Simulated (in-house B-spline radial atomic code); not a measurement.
# Gd³⁷⁺: excited configurations in jj coupling

How much energy does it take to promote electrons of Gd³⁷⁺ to other shells? Each configuration is solved by itself and compared with the reference.

Program: in-house B-spline radial atomic code version 1. Level of theory: Dirac-Hartree-Fock, average of configuration, Fermi nucleus, basis-set limit. These are calculated values, not measurements, unless marked.

## Step 1: The system

* element: gadolinium (Z = 64)
* charge: +37
* electrons: 27
* configuration: 1s2 2s2 2p6 3s2 3p6 3d-4 3d+5
* Hamiltonian: Dirac-Coulomb
* nucleus: Fermi, rms radius 5.157 fm

In configurations, a minus sign after the shell means j = l − 1/2 and a plus sign j = l + 1/2; the count of electrons follows.

Settings, as recorded:

```ini
Z = 64
electrons = 27.0
configuration = 1s2 2s2 2p6 3s2 3p6 3d-4 3d+5
hamiltonian = dirac
method = hf
spin_polarised = False
nucleus = fermi
rms_radius = 5.1569
mass_number = 158
atomic_mass = 157.9241112
speed_of_light = 137.035999084
```

From the earlier run of the reference: total energy -10414.602125 hartree. Levels, eight at most:

```csv
orbital,occupation,energy (eV),<r> (bohr)
2s1/2,2,-10063.7,0.09239
2p1/2,2,-9627.92,0.07730
2p3/2,4,-8922.94,0.08401
3s1/2,2,-3410.42,0.2376
3p1/2,2,-3226.35,0.2269
3p3/2,4,-3066.96,0.2385
3d3/2,4,-2765.28,0.2100
3d5/2,5,-2730.31,0.2136
```

## Step 2: Run with 1s2 2s2 2p6 3s2 3p6 3d-3 3d+5 6d+1

Settings: those of step 1 with these lines changed.

```diff
@@ -2,3 +2,3 @@
 electrons = 27.0
-configuration = 1s2 2s2 2p6 3s2 3p6 3d-4 3d+5
+configuration = 1s2 2s2 2p6 3s2 3p6 3d-3 3d+5 6d+1
 hamiltonian = dirac
```

Results of the run (chosen fields of its result record, rounded):

```text
{
  "status": "converged",
  "iterations": 8,
  "energy [hartree]": {"total": -10334.9417082, "kinetic": 11330.9751305, "nuclear": -23558.2248672, "coulomb": 2073.18791639, "exact_exchange": -180.879887857},
  "breit [hartree]": {"gaunt": 10.95237, "retardation": -1.119979, "frequency_dependence": -0.1546361},
  "qed [hartree]": {"self_energy": 8.077004, "uehling": -1.305274, "wichmann_kroll": 0.04121878},
  "recoil [hartree]": 0.02423205,
  "total_with_corrections [hartree]": -10318.4267753,
  "orbitals [hartree, bohr; first row names the columns]": [
    ["name", "occ", "eps", "<r>"],
    ["1s1/2", 2.0, -1921.7169, 0.0219],
    ["2s1/2", 2.0, -373.51601, 0.092323],
    ["2p1/2", 2.0, -357.43961, 0.077215],
    ["2p3/2", 4.0, -331.67103, 0.083947],
    ["3s1/2", 2.0, -127.9089, 0.2363],
    ["3p1/2", 2.0, -121.02225, 0.22561],
    ["3p3/2", 4.0, -115.32096, 0.23692],
    ["3d3/2", 3.0, -104.48946, 0.20807],
    ["3d5/2", 5.0, -103.2334, 0.21162],
    ["6d5/2", 1.0, -21.822962, 1.2294]
  ],
  "sum_r [bohr^k]": {"-1": 368.1094, "1": 5.501895, "2": 2.691572},
  "energy_minus_base [hartree]": 79.6604168,
  "energy_minus_base_with_corrections [hartree]": 79.5822378
}
```

It took 0.51 s on 1 thread, shared host.

energy_minus_base is the energy less that of the reference run.

## Step 3: Configuration 1s2 2s2 2p6 3s2 3p-1 3p+4 3d-4 3d+5 4d+1

Settings: those of step 2 with these lines changed.

```diff
@@ -2,3 +2,3 @@
 electrons = 27.0
-configuration = 1s2 2s2 2p6 3s2 3p6 3d-3 3d+5 6d+1
+configuration = 1s2 2s2 2p6 3s2 3p-1 3p+4 3d-4 3d+5 4d+1
 hamiltonian = dirac
```

Results of the run:

```text
{
  "status": "converged",
  "iterations": 8,
  "energy [hartree]": {"total": -10347.7572091, "kinetic": 11329.7926841, "nuclear": -23608.3343704, "coulomb": 2111.26992145, "exact_exchange": -180.485444204},
  "breit [hartree]": {"gaunt": 10.85702, "retardation": -1.11079, "frequency_dependence": -0.1553068},
  "qed [hartree]": {"self_energy": 8.069965, "uehling": -1.304172, "wichmann_kroll": 0.0411782},
  "recoil [hartree]": 0.02419302,
  "total_with_corrections [hartree]": -10331.335124,
  "orbitals [hartree, bohr; first row names the columns]": [
    ["name", "occ", "eps", "<r>"],
    ["1s1/2", 2.0, -1920.6586, 0.021897],
    ["2s1/2", 2.0, -371.86764, 0.092318],
    ["2p1/2", 2.0, -355.75952, 0.077337],
    ["2p3/2", 4.0, -330.05099, 0.083939],
    ["3s1/2", 2.0, -126.33323, 0.23681],
    ["3p1/2", 1.0, -120.0441, 0.22576],
    ["3p3/2", 4.0, -113.93747, 0.23748],
    ["3d3/2", 4.0, -102.79049, 0.20864],
    ["3d5/2", 5.0, -101.79139, 0.21223],
    ["4d5/2", 1.0, -51.617994, 0.47724]
  ],
  "sum_r [bohr^k]": {"-1": 368.8923, "1": 4.741108, "2": 1.243486},
  "energy_minus_base [hartree]": 66.8449158,
  "energy_minus_base_with_corrections [hartree]": 66.6738891
}
```

It took 0.46 s on 1 thread, shared host.

## Step 4: 1s2 2s2 2p6 3s2 3p-2 3p+3 3d10

Settings: those of step 3 with these lines changed.

```diff
@@ -2,3 +2,3 @@
 electrons = 27.0
-configuration = 1s2 2s2 2p6 3s2 3p-1 3p+4 3d-4 3d+5 4d+1
+configuration = 1s2 2s2 2p6 3s2 3p-2 3p+3 3d10
 hamiltonian = dirac
```

Results of the run:

```text
{
  "status": "converged",
  "iterations": 8,
  "energy [hartree]": {"total": -10401.8237884, "kinetic": 11395.9535902, "nuclear": -23776.9930194, "coulomb": 2166.48614653, "exact_exchange": -187.270505753},
  "breit [hartree]": {"gaunt": 10.96991, "retardation": -1.11659, "frequency_dependence": -0.1476837},
  "qed [hartree]": {"self_energy": 8.060409, "uehling": -1.30466, "wichmann_kroll": 0.04119709},
  "recoil [hartree]": 0.02413845,
  "total_with_corrections [hartree]": -10385.2970647,
  "orbitals [hartree, bohr; first row names the columns]": [
    ["name", "occ", "eps", "<r>"],
    ["1s1/2", 2.0, -1918.0802, 0.021897],
    ["2s1/2", 2.0, -369.53288, 0.09238],
    ["2p1/2", 2.0, -353.55978, 0.077274],
    ["2p3/2", 4.0, -327.62741, 0.084108],
    ["3s1/2", 2.0, -124.93755, 0.23783],
    ["3p1/2", 2.0, -118.32209, 0.22715],
    ["3p3/2", 3.0, -112.68823, 0.23859],
    ["3d3/2", 4.0, -101.33959, 0.21032],
    ["3d5/2", 6.0, -99.968422, 0.21392]
  ],
  "sum_r [bohr^k]": {"-1": 371.5276, "1": 4.490085, "2": 1.043265},
  "energy_minus_base [hartree]": 12.7783365,
  "energy_minus_base_with_corrections [hartree]": 12.7119483
}
```

Wall time 0.39 s (1 thread, shared host).

## Step 5: 1s2 2s2 2p6 3s2 3p-2 3p+3 3d-4 3d+5 6g+1

Settings: those of step 4 with these lines changed.

```diff
@@ -2,3 +2,3 @@
 electrons = 27.0
-configuration = 1s2 2s2 2p6 3s2 3p-2 3p+3 3d10
+configuration = 1s2 2s2 2p6 3s2 3p-2 3p+3 3d-4 3d+5 6g+1
 hamiltonian = dirac
```

Results of the run:

```text
{
  "status": "converged",
  "iterations": 8,
  "energy [hartree]": {"total": -10322.1498382, "kinetic": 11317.3757464, "nuclear": -23539.0565686, "coulomb": 2079.95803329, "exact_exchange": -180.427049256},
  "breit [hartree]": {"gaunt": 10.90071, "retardation": -1.105611, "frequency_dependence": -0.1475651},
  "qed [hartree]": {"self_energy": 8.06314, "uehling": -1.305285, "wichmann_kroll": 0.04121681},
  "recoil [hartree]": 0.02414644,
  "total_with_corrections [hartree]": -10305.6790905,
  "orbitals [hartree, bohr; first row names the columns]": [
    ["name", "occ", "eps", "<r>"],
    ["1s1/2", 2.0, -1921.8481, 0.021898],
    ["2s1/2", 2.0, -373.16059, 0.092314],
    ["2p1/2", 2.0, -357.30002, 0.07723],
    ["2p3/2", 4.0, -331.23349, 0.084019],
    ["3s1/2", 2.0, -127.45449, 0.23653],
    ["3p1/2", 2.0, -120.98705, 0.22565],
    ["3p3/2", 3.0, -115.11778, 0.23704],
    ["3d3/2", 4.0, -104.20086, 0.20837],
    ["3d5/2", 5.0, -102.77342, 0.21194],
    ["6g9/2", 1.0, -20.160478, 1.1473]
  ],
  "sum_r [bohr^k]": {"-1": 367.8099, "1": 5.394927, "2": 2.458723},
  "energy_minus_base [hartree]": 92.4522867,
  "energy_minus_base_with_corrections [hartree]": 92.3299226
}
```

Run time: 0.6 s. Hardware: 1 thread, shared host.

## Step 6: Configuration 1s2 2s2 2p6 3s2 3p6 3d-4 3d+4 7g+1

Settings: those of step 5 with these lines changed.

```diff
@@ -2,3 +2,3 @@
 electrons = 27.0
-configuration = 1s2 2s2 2p6 3s2 3p-2 3p+3 3d-4 3d+5 6g+1
+configuration = 1s2 2s2 2p6 3s2 3p6 3d-4 3d+4 7g+1
 hamiltonian = dirac
```

Results of the run:

```text
{
  "status": "converged",
  "iterations": 8,
  "energy [hartree]": {"total": -10329.2108217, "kinetic": 11327.7197654, "nuclear": -23543.0514439, "coulomb": 2067.85427901, "exact_exchange": -181.733422203},
  "breit [hartree]": {"gaunt": 10.98024, "retardation": -1.118671, "frequency_dependence": -0.1539363},
  "qed [hartree]": {"self_energy": 8.07359, "uehling": -1.305286, "wichmann_kroll": 0.04121918},
  "recoil [hartree]": 0.0242334,
  "total_with_corrections [hartree]": -10312.6694352,
  "orbitals [hartree, bohr; first row names the columns]": [
    ["name", "occ", "eps", "<r>"],
    ["1s1/2", 2.0, -1921.9553, 0.0219],
    ["2s1/2", 2.0, -373.76033, 0.092323],
    ["2p1/2", 2.0, -357.85791, 0.077259],
    ["2p3/2", 4.0, -331.81491, 0.083922],
    ["3s1/2", 2.0, -128.13782, 0.23626],
    ["3p1/2", 2.0, -121.52133, 0.22541],
    ["3p3/2", 4.0, -115.42665, 0.23697],
    ["3d3/2", 4.0, -104.77647, 0.208],
    ["3d5/2", 4.0, -103.43448, 0.21162],
    ["7g9/2", 1.0, -14.81444, 1.6575]
  ],
  "sum_r [bohr^k]": {"-1": 367.8723, "1": 5.925849, "2": 4.095065},
  "energy_minus_base [hartree]": 85.3913033,
  "energy_minus_base_with_corrections [hartree]": 85.3395778
}
```

Wall time 0.58 s (1 thread, shared host).

## Step 7: All configurations in order

| net move | configuration | energy above the reference (eV) | with Breit, QED, recoil (eV) | largest <r> (bohr) |
| --- | --- | --- | --- | --- |
| 3p3/2 → 3d5/2 | 1s2 2s2 2p6 3s2 3p-2 3p+3 3d10 | 347.72 | 345.91 | 0.239 |
| 3p1/2 → 4d5/2 | 1s2 2s2 2p6 3s2 3p-1 3p+4 3d-4 3d+5 4d+1 | 1818.94 | 1814.29 | 0.477 |
| 3d3/2 → 6d5/2 | 1s2 2s2 2p6 3s2 3p6 3d-3 3d+5 6d+1 | 2167.67 | 2165.54 | 1.23 |
| 3d5/2 → 7g9/2 | 1s2 2s2 2p6 3s2 3p6 3d-4 3d+4 7g+1 | 2323.62 | 2322.21 | 1.66 |
| 3p3/2 → 6g9/2 | 1s2 2s2 2p6 3s2 3p-2 3p+3 3d-4 3d+5 6g+1 | 2515.75 | 2512.43 | 1.15 |

What this shows: The energies run from 347.72 eV (3p3/2 → 3d5/2) to 2515.75 eV (3p3/2 → 6g9/2). Two partly filled shells share a symmetry and can mix in the average, which may lower the energy, for: 3p1/2 → 4d5/2; 3d3/2 → 6d5/2. These are averages over configurations, without correlation, not spectroscopic levels.
